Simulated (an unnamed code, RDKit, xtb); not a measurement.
**Isomers of C2H11OPSi2, a sample narrowed down**

Which of a sample of isomers of C2H11OPSi2 is the most stable in the gas at 298.15 K, and what are its properties? The sample is small against all isomers, and the most stable one of this formula need not be in it.

Plan: many cheap relaxations first (GFN2-xTB), then density-functional screening, relaxation at PBE-D3(BJ)/def2-SVP, vibrations (at GFN2-xTB) and a final energy. The numbers are computed, not measured.

## Step 1: Drawing up candidates

Isomers were taken from a list of plausible structures; this is a sample, not all of them. That gives 14 candidates.

```
label                   SMILES     spin
 c048       C[Si@H](P)OC[SiH3]  singlet
 c104       CCO[Si@H]([SiH3])P  singlet
 c195         C[SiH2]OC[SiH2]P  singlet
 c264       CO[SiH2][Si@H](C)P  singlet
 c336         CO[SiH2]C[SiH2]P  singlet
 c346      CO[Si@](C)([SiH3])P  singlet
 c382  CO[C@@H]([SiH3])[SiH2]P  singlet
 c574     COC[SiH2][P@H][SiH3]  singlet
 c627       CO[Si@H](P)C[SiH3]  singlet
 c703     CO[SiH2][P@H][SiH2]C  singlet
 c714  OC[C@@H]([SiH3])[SiH2]P  singlet
 c778       C[SiH2]O[Si@H](C)P  singlet
 c882     CCO[SiH2][P@H][SiH3]  singlet
 c944         CCO[SiH2][SiH2]P  singlet
```

Candidates are built by distance geometry, with a force field where one applies, in up to four conformers (letters a to d).

**Question.** With final energies at CCSD(T)/def2-SVP + MP2/def2-TZVPP - MP2/def2-SVP, which structure will this search put lowest in free energy, and by what margin?

| quantity | value |
| --- | --- |
| lowest structure found | C[SiH2]O[Si@H](C)P, singlet |
| next finalist | CCO[SiH2][P@H][SiH3], singlet, 50.1 kcal/mol higher in G |
| share at equilibrium, among the finalists | 100.0 % |

`C[SiH2]O[Si@H](C)P` comes out lowest. The margin of 50.1 kcal/mol over the next finalist is beyond the usual error of the last level; it says nothing of structures that weren't ranked. GFN2-xTB, HF/STO-3G, r2SCAN-D4/def2-SVP, PBE-D3(BJ)/def2-SVP, HF/def2-SVP and MP2/def2-SVP already put its bonding pattern lowest among the structures in one piece. 4 minima inside the window were never screened. The search is not exhaustive (a finite list of starts, one conformer a finalist), so a lower isomer can't be ruled out. Only 14 drawn patterns were tried, so whole families of isomers are missing, and the result ranks this sample alone. The lowest isomer need not be the one that is made and kept in a bottle, which depends on barriers.

Hardware: 74 of the runs behind this (inputs of 17 atoms), on 4 threads of Arm Neoverse V2. One program was a development build of the unnamed code.
